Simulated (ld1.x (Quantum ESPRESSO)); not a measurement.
# Pb: generating and testing a TM potential, part 2 of 2

Task: generate the file, and judge it by its errors in other configurations, its logarithmic derivatives, its ghosts and its cutoff.

ld1.x (Quantum ESPRESSO) 7.5; LDA (PZ), fully relativistic. Step numbers count through all parts.

## 3. Configuration tests

The input, Pb.test.in:

```
 &input
   title='Pb', zed=82., rel=2, dft='PZ', iswitch=2,
   config='[Xe] 4f14 5d10 6s2 6p2', rel_dist='average'
 /
 &test
   file_pseudo='Pb.UPF', nconf=8,
   configts(1)='5d10 6s2 6p2',
   configts(2)='5d10 6s2 6p1',
   configts(3)='5d10 6s2 6p0',
   configts(4)='5d10 6s1 6p0',
   configts(5)='5d10 6s2 6p2.3',
   configts(6)='5d10 6s1 6p2',
   configts(7)='5d10 6s0 6p4',
   configts(8)='5d10 6s2 6p1.5'
 /
```

Started as:

```bash
ld1.x < Pb.test.in > Pb.test.out
```

Pb.test.out, the pseudopotential blocks, each with the warnings that came before it:

```text
     ---------------------- Testing the pseudopotential ----------------------

     Pb
     dirac relativistic calculation

     atomic number is 82.00   valence charge is 14.00
     dft =PZ   lsd =0 sic =0 latt =0  beta=0.20 tr2=1.0E-14
     mesh =1281 r(mesh) =  98.81810 xmin = -7.00 dx = 0.01250

     n l  j  nl             e AE (Ry)       e PS (Ry)    De AE-PS (Ry)
     3 2 1.5 5D   1( 4.00)       -1.67342       -1.67342       -0.00000
     3 2 2.5 5D   1( 6.00)       -1.48224       -1.48226        0.00002
     1 0 0.5 6S   1( 2.00)       -0.90162       -0.90162        0.00000
     2 1 0.5 6P   1( 0.67)       -0.35466       -0.35466       -0.00000
     2 1 1.5 6P   1( 1.33)       -0.24403       -0.24403        0.00000

     eps = 9.3E-15  iter = 12

     Etot =  -41834.583882 Ry,  -20917.291941 Ha, -569188.510230 eV
     Etotps =  -119.720016 Ry,     -59.860008 Ha,   -1628.873803 eV

     Ekin =      71.414297 Ry,      35.707149 Ha,     971.641012 eV
     Encl =    -294.332164 Ry,    -147.166082 Ha,   -4004.593098 eV
     Ehrt =     106.192420 Ry,      53.096210 Ha,    1444.821480 eV
     Ecxc =     -14.258139 Ry,      -7.129070 Ha,    -193.991867 eV
     Epseu=      11.263569 Ry,       5.631785 Ha,     153.248669 eV

     ---------------------- End of pseudopotential test ----------------------

     ---------------------- Testing the pseudopotential ----------------------

     Pb
     dirac relativistic calculation

     atomic number is 82.00   valence charge is 14.00
     dft =PZ   lsd =0 sic =0 latt =0  beta=0.20 tr2=1.0E-14
     mesh =1281 r(mesh) =  98.81810 xmin = -7.00 dx = 0.01250

     n l  j  nl             e AE (Ry)       e PS (Ry)    De AE-PS (Ry)
     3 2 1.5 5D   1( 4.00)       -2.24525       -2.24228       -0.00296
     3 2 2.5 5D   1( 6.00)       -2.05324       -2.05054       -0.00271
     1 0 0.5 6S   1( 2.00)       -1.43725       -1.43678       -0.00047
     2 1 0.5 6P   1( 0.33)       -0.84953       -0.84937       -0.00016
     2 1 1.5 6P   1( 0.67)       -0.70967       -0.70965       -0.00003

     eps = 7.3E-15  iter = 13

     Etot =  -41834.072498 Ry,  -20917.036249 Ha, -569181.552491 eV
     Etotps =  -119.208665 Ry,     -59.604332 Ha,   -1621.916510 eV
     dEtot_ae =       0.511384 Ry
     dEtot_ps =       0.511352 Ry,   Delta E=       0.000033 Ry

     Ekin =      71.304934 Ry,      35.652467 Ha,     970.153047 eV
     Encl =    -286.468990 Ry,    -143.234495 Ha,   -3897.609169 eV
     Ehrt =      98.605903 Ry,      49.302952 Ha,    1341.601659 eV
     Ecxc =     -13.843483 Ry,      -6.921742 Ha,    -188.350183 eV
     Epseu=      11.192972 Ry,       5.596486 Ha,     152.288136 eV

     ---------------------- End of pseudopotential test ----------------------

     ---------------------- Testing the pseudopotential ----------------------

     Pb
     dirac relativistic calculation

     atomic number is 82.00   valence charge is 14.00
     dft =PZ   lsd =0 sic =0 latt =0  beta=0.20 tr2=1.0E-14
     mesh =1281 r(mesh) =  98.81810 xmin = -7.00 dx = 0.01250

     n l  j  nl             e AE (Ry)       e PS (Ry)    De AE-PS (Ry)
     3 2 1.5 5D   1( 4.00)       -2.91353       -2.90609       -0.00744  !
     3 2 2.5 5D   1( 6.00)       -2.72001       -2.71322       -0.00679  !
     1 0 0.5 6S   1( 2.00)       -2.04789       -2.04703       -0.00086
     2 1 0.5 6P   1( 0.00)       -1.41334       -1.41328       -0.00006
     2 1 1.5 6P   1( 0.00)       -1.24136       -1.24182        0.00046

     eps = 4.8E-15  iter = 11

     Etot =  -41833.049127 Ry,  -20916.524563 Ha, -569167.628819 eV
     Etotps =  -118.185253 Ry,     -59.092626 Ha,   -1607.992281 eV
     dEtot_ae =       1.534755 Ry
     dEtot_ps =       1.534764 Ry,   Delta E=      -0.000008 Ry

     Ekin =      71.165563 Ry,      35.582782 Ha,     968.256816 eV
     Encl =    -277.322782 Ry,    -138.661391 Ha,   -3773.168666 eV
     Ehrt =      90.340338 Ry,      45.170169 Ha,    1229.142919 eV
     Ecxc =     -13.359769 Ry,      -6.679885 Ha,    -181.768918 eV
     Epseu=      10.991396 Ry,       5.495698 Ha,     149.545568 eV

     ---------------------- End of pseudopotential test ----------------------

     Warning: n=2, l=1 expected 0 nodes, found 1
     ---------------------- Testing the pseudopotential ----------------------

     Pb
     dirac relativistic calculation

     atomic number is 82.00   valence charge is 14.00
     dft =PZ   lsd =0 sic =0 latt =0  beta=0.20 tr2=1.0E-14
     mesh =1281 r(mesh) =  98.81810 xmin = -7.00 dx = 0.01250

     n l  j  nl             e AE (Ry)       e PS (Ry)    De AE-PS (Ry)
     3 2 1.5 5D   1( 4.00)       -3.76851       -3.75729       -0.01122  !
     3 2 2.5 5D   1( 6.00)       -3.57122       -3.56088       -0.01034  !
     1 0 0.5 6S   1( 1.00)       -2.78994       -2.78775       -0.00220
     2 1 0.5 6P   1( 0.00)       -2.09737       -2.09648       -0.00089
     2 1 1.5 6P   1( 0.00)       -1.88670       -1.91154        0.02484  !

     eps = 8.1E-15  iter = 12

     Etot =  -41830.633165 Ry,  -20915.316583 Ha, -569134.757984 eV
     Etotps =  -115.770842 Ry,     -57.885421 Ha,   -1575.142555 eV
     dEtot_ae =       3.950717 Ry
     dEtot_ps =       3.949174 Ry,   Delta E=       0.001543 Ry

     Ekin =      71.744399 Ry,      35.872199 Ha,     976.132273 eV
     Encl =    -265.332883 Ry,    -132.666442 Ha,   -3610.037784 eV
     Ehrt =      80.524606 Ry,      40.262303 Ha,    1095.593075 eV
     Ecxc =     -12.650721 Ry,      -6.325361 Ha,    -172.121830 eV
     Epseu=       9.943757 Ry,       4.971879 Ha,     135.291710 eV

     ---------------------- End of pseudopotential test ----------------------

     ---------------------- Testing the pseudopotential ----------------------

     Pb
     dirac relativistic calculation

     atomic number is 82.00   valence charge is 14.00
     dft =PZ   lsd =0 sic =0 latt =0  beta=0.20 tr2=1.0E-14
     mesh =1281 r(mesh) =  98.81810 xmin = -7.00 dx = 0.01250

     n l  j  nl             e AE (Ry)       e PS (Ry)    De AE-PS (Ry)
     3 2 1.5 5D   1( 4.00)       -1.52871       -1.52921        0.00050
     3 2 2.5 5D   1( 6.00)       -1.33765       -1.33813        0.00048
     1 0 0.5 6S   1( 2.00)       -0.76332       -0.76341        0.00009
     2 1 0.5 6P   1( 0.77)       -0.22660       -0.22663        0.00003
     2 1 1.5 6P   1( 1.53)       -0.12427       -0.12430        0.00002

     eps = 2.1E-15  iter = 12

     Etot =  -41834.649488 Ry,  -20917.324744 Ha, -569189.402837 eV
     Etotps =  -119.785610 Ry,     -59.892805 Ha,   -1629.766254 eV
     dEtot_ae =      -0.065605 Ry
     dEtot_ps =      -0.065594 Ry,   Delta E=      -0.000012 Ry

     Ekin =      71.436347 Ry,      35.718174 Ha,     971.941019 eV
     Encl =    -296.332044 Ry,    -148.166022 Ha,   -4031.802853 eV
     Ehrt =     108.204122 Ry,      54.102061 Ha,    1472.192073 eV
     Ecxc =     -14.359778 Ry,      -7.179889 Ha,    -195.374726 eV
     Epseu=      11.265742 Ry,       5.632871 Ha,     153.278233 eV

     ---------------------- End of pseudopotential test ----------------------

     ---------------------- Testing the pseudopotential ----------------------

     Pb
     dirac relativistic calculation

     atomic number is 82.00   valence charge is 14.00
     dft =PZ   lsd =0 sic =0 latt =0  beta=0.20 tr2=1.0E-14
     mesh =1281 r(mesh) =  98.81810 xmin = -7.00 dx = 0.01250

     n l  j  nl             e AE (Ry)       e PS (Ry)    De AE-PS (Ry)
     3 2 1.5 5D   1( 4.00)       -2.36876       -2.36713       -0.00163
     3 2 2.5 5D   1( 6.00)       -2.17518       -2.17361       -0.00158
     1 0 0.5 6S   1( 1.00)       -1.52036       -1.51916       -0.00120
     2 1 0.5 6P   1( 0.67)       -0.91632       -0.91550       -0.00082
     2 1 1.5 6P   1( 1.33)       -0.76743       -0.76691       -0.00053

     eps = 7.2E-15  iter = 13

     Etot =  -41833.380351 Ry,  -20916.690175 Ha, -569172.135352 eV
     Etotps =  -118.517015 Ry,     -59.258508 Ha,   -1612.506143 eV
     dEtot_ae =       1.203531 Ry
     dEtot_ps =       1.203001 Ry,   Delta E=       0.000530 Ry

     Ekin =      71.998070 Ry,      35.999035 Ha,     979.583640 eV
     Encl =    -284.557422 Ry,    -142.278711 Ha,   -3871.600963 eV
     Ehrt =      97.099963 Ry,      48.549982 Ha,    1321.112303 eV
     Ecxc =     -13.670096 Ry,      -6.835048 Ha,    -185.991130 eV
     Epseu=      10.612470 Ry,       5.306235 Ha,     144.390007 eV

     ---------------------- End of pseudopotential test ----------------------

     ---------------------- Testing the pseudopotential ----------------------

     Pb
     dirac relativistic calculation

     atomic number is 82.00   valence charge is 14.00
     dft =PZ   lsd =0 sic =0 latt =0  beta=0.20 tr2=1.0E-14
     mesh =1281 r(mesh) =  98.81810 xmin = -7.00 dx = 0.01250

     n l  j  nl             e AE (Ry)       e PS (Ry)    De AE-PS (Ry)
     3 2 1.5 5D   1( 4.00)       -1.90874       -1.91230        0.00356
     3 2 2.5 5D   1( 6.00)       -1.71448       -1.71764        0.00316
     1 0 0.5 6S   1( 0.00)       -1.05507       -1.05424       -0.00083
     2 1 0.5 6P   1( 1.33)       -0.46830       -0.46752       -0.00077
     2 1 1.5 6P   1( 2.67)       -0.33502       -0.33445       -0.00058

     eps = 4.5E-15  iter = 15

     Etot =  -41833.285871 Ry,  -20916.642935 Ha, -569170.849886 eV
     Etotps =  -118.422239 Ry,     -59.211119 Ha,   -1611.216637 eV
     dEtot_ae =       1.298011 Ry
     dEtot_ps =       1.297778 Ry,   Delta E=       0.000234 Ry

     Ekin =      72.798192 Ry,      36.399096 Ha,     990.469860 eV
     Encl =    -290.673545 Ry,    -145.336772 Ha,   -3954.815051 eV
     Ehrt =     103.280757 Ry,      51.640378 Ha,    1405.206284 eV
     Ecxc =     -13.952371 Ry,      -6.976185 Ha,    -189.831674 eV
     Epseu=      10.124728 Ry,       5.062364 Ha,     137.753943 eV

     ---------------------- End of pseudopotential test ----------------------

     ---------------------- Testing the pseudopotential ----------------------

     Pb
     dirac relativistic calculation

     atomic number is 82.00   valence charge is 14.00
     dft =PZ   lsd =0 sic =0 latt =0  beta=0.20 tr2=1.0E-14
     mesh =1281 r(mesh) =  98.81810 xmin = -7.00 dx = 0.01250

     n l  j  nl             e AE (Ry)       e PS (Ry)    De AE-PS (Ry)
     3 2 1.5 5D   1( 4.00)       -1.94470       -1.94345       -0.00125
     3 2 2.5 5D   1( 6.00)       -1.75319       -1.75206       -0.00114
     1 0 0.5 6S   1( 2.00)       -1.15755       -1.15733       -0.00022
     2 1 0.5 6P   1( 0.50)       -0.59114       -0.59105       -0.00008
     2 1 1.5 6P   1( 1.00)       -0.46616       -0.46612       -0.00003

     eps = 2.0E-15  iter = 15

     Etot =  -41834.387735 Ry,  -20917.193868 Ha, -569185.841514 eV
     Etotps =  -119.523882 Ry,     -59.761941 Ha,   -1626.205259 eV
     dEtot_ae =       0.196147 Ry
     dEtot_ps =       0.196134 Ry,   Delta E=       0.000013 Ry

     Ekin =      71.365118 Ry,      35.682559 Ha,     970.971894 eV
     Encl =    -290.595630 Ry,    -145.297815 Ha,   -3953.754965 eV
     Ehrt =     102.527083 Ry,      51.263542 Ha,    1394.952033 eV
     Ecxc =     -14.062681 Ry,      -7.031340 Ha,    -191.332517 eV
     Epseu=      11.242227 Ry,       5.621114 Ha,     152.958296 eV

     ---------------------- End of pseudopotential test ----------------------
```

Excitation and ionisation energies from 5d10 6s2 6p2, with the error of the potential. A star marks tests that logged a warning.

```csv
valence configuration,charge,ΔE all-electron (eV),error AE − PS (meV)
5d10 6s2 6p1,+1,6.958,+0.4
5d10 6s2 6p0,+2,20.881,-0.1
5d10 6s1 6p0 *,+3,53.752,+21
5d10 6s2 6p2.3,-0.3,-0.893,-0.2
5d10 6s1 6p2,+1,16.375,+7.2
5d10 6s0 6p4,0,17.660,+3.2
5d10 6s2 6p1.5,+0.5,2.669,+0.2
```

## 4. Logarithmic derivatives

Taken from the files of the generation run. The phase is arctan(r·u′/u) with u = r·R, unwrapped, with energies in Ry. A pole is an energy at which the radial function vanishes at the test radius. The pseudo phase is shifted by a multiple of π to meet the all-electron one at the reference energy. Levels narrower than the energy grid can be missing from the poles. The last column is the largest difference on the grid between −1 and +1 Ry.

```tsv
channel	radius (bohr)	reference (Ry)	poles AE	poles PS	window around the reference with phases within 0.05 rad (Ry)	largest difference near zero (rad)
s	2.40	-0.90	1.14	0.97, 4.67	below 1.9	0.015
p1/2	2.40	-0.35	2.55	2.38	below 4.0	0.006
p3/2	2.40	-0.24	3.45	2.80	below 2.8	0.024
d3/2	2.40	-1.67	-1.43	-1.43	the whole range	0.002
d5/2	2.40	-1.48	-1.20	-1.20	the whole range	0.002
```

Phases (rad) along the scan:

```tsv
E (Ry)	p3/2 AE	p3/2 PS	d5/2 AE	d5/2 PS
-4.00	1.345	1.337	1.345	1.345
-3.52	1.324	1.317	1.323	1.323
-3.04	1.299	1.292	1.291	1.291
-2.56	1.266	1.260	1.234	1.234
-2.08	1.221	1.216	1.075	1.075
-1.60	1.155	1.150	-0.706	-0.706
-1.12	1.046	1.042	-1.609	-1.609
-0.64	0.841	0.839	-1.737	-1.737
-0.16	0.381	0.381	-1.809	-1.810
0.32	-0.438	-0.451	-1.879	-1.880
0.80	-1.003	-1.027	-1.967	-1.969
1.28	-1.254	-1.282	-2.103	-2.109
1.76	-1.382	-1.414	-2.363	-2.378
2.24	-1.459	-1.498	-2.923	-2.964
2.72	-1.513	-1.561	-3.712	-3.754
3.20	-1.553	-1.617	-4.170	-4.194
3.68	-1.586	-1.675	-4.381	-4.397
4.16	-1.615	-1.751	-4.496	-4.507
4.64	-1.643	-1.883	-4.567	-4.577
```

## 5. Cutoff and ghost test in a Bessel basis

A separate test, outside the generator: the pseudo-atom's Hamiltonian at the reference potential is diagonalised in spherical Bessel functions j_l(qr) that vanish at 20 bohr, with q² up to the cutoff.

All-electron valence levels (Ry): 6s -0.9016, 6p1/2 -0.3547, 6p3/2 -0.2440, 5d3/2 -1.6734, 5d5/2 -1.4822. The lowest levels of each channel (Ry) by cutoff; the last column sums, over occupied levels, occupation times the distance from the level at 400 Ry. A positive value at high cutoff is not a bound level.

```tsv
cutoff (Ry)	s #1	s #2	p1/2 #1	p1/2 #2	p3/2 #1	p3/2 #2	d3/2 #1	d5/2 #1	f #1	Σ f·Δε (mRy)
8	-1.2683	-0.7028	-0.3491	0.0175	-0.2412	0.0265	-0.2150	-0.2075	0.1043	13887.3
12	-4.9649	-0.8385	-0.3528	0.0174	-0.2461	0.0263	-0.5834	-0.5552	0.1043	10052.8
18	-9.5133	-0.8787	-0.3705	-0.2874	-1.9548	-0.2426	-1.0912	-1.0143	0.1043	5194.8
25	-11.8750	-0.8945	-2.7681	-0.3543	-4.1857	-0.2438	-1.3954	-1.2726	0.1043	2384.4
35	-13.5059	-0.8987	-4.5637	-0.3546	-5.5644	-0.2439	-1.6156	-1.4441	0.1043	466.0
45	-13.9376	-0.8995	-5.2363	-0.3547	-6.0856	-0.2440	-1.6643	-1.4772	0.1043	71.0
55	-14.0833	-0.9009	-5.4836	-0.3547	-6.2962	-0.2440	-1.6727	-1.4819	0.1043	6.2
70	-14.1507	-0.9011	-5.6292	-0.3547	-6.4244	-0.2440	-1.6733	-1.4821	0.1043	2.3
90	-14.1771	-0.9015	-5.6684	-0.3547	-6.4549	-0.2440	-1.6733	-1.4822	0.1043	0.8
110	-14.1803	-0.9015	-5.6739	-0.3547	-6.4591	-0.2440	-1.6734	-1.4822	0.1043	0.3
400	-14.1805	-0.9016	-5.6747	-0.3547	-6.4598	-0.2440	-1.6734	-1.4823	0.1043	0.0
```

The sum stays within 10 mRy from 55 Ry and within 1 mRy from 90 Ry. The sum leaves out empty levels, which can need more. Ghost test: ghost states, bound below the all-electron valence or empty levels of the same l: s at -192.9 eV, p3/2 at -87.9 eV, p1/2 at -77.2 eV.

## 6. Outcome

What follows sums up all 2 parts.

| quantity | value |
| --- | --- |
| cutoffs for 10 and 1 mRy, occupied levels | 55 Ry and 90 Ry |
| bound ghosts | s at -192.94 eV, p3/2 at -87.89 eV, p1/2 at -77.21 eV |
| largest test error (AE − PS) | +21 meV, for 5d10 6s1 6p0 (this test logged a warning) |
| largest phase difference near zero energy, channels read | 0.024 rad |

**Reading.** A bound ghost (s, p3/2, p1/2) makes it unfit for use: electrons can fall into a state that the atom doesn't have. The worst unpolarised test, 5d10 6s1 6p0, is off by 21 meV on 53.8 eV; by total energies transferability rates as good. Atomic tests can pass in spite of a ghost, since they solve only for the levels asked. By its cutoff, 55 Ry for the looser tolerance, it is of middling hardness. Near zero energy the phases of the channels with partial waves agree within 0.024 rad. These are tests on the free atom; a crystal test is still owed.

Run time: the run behind this took 2.5 s of wall time on one thread (processor not recorded).
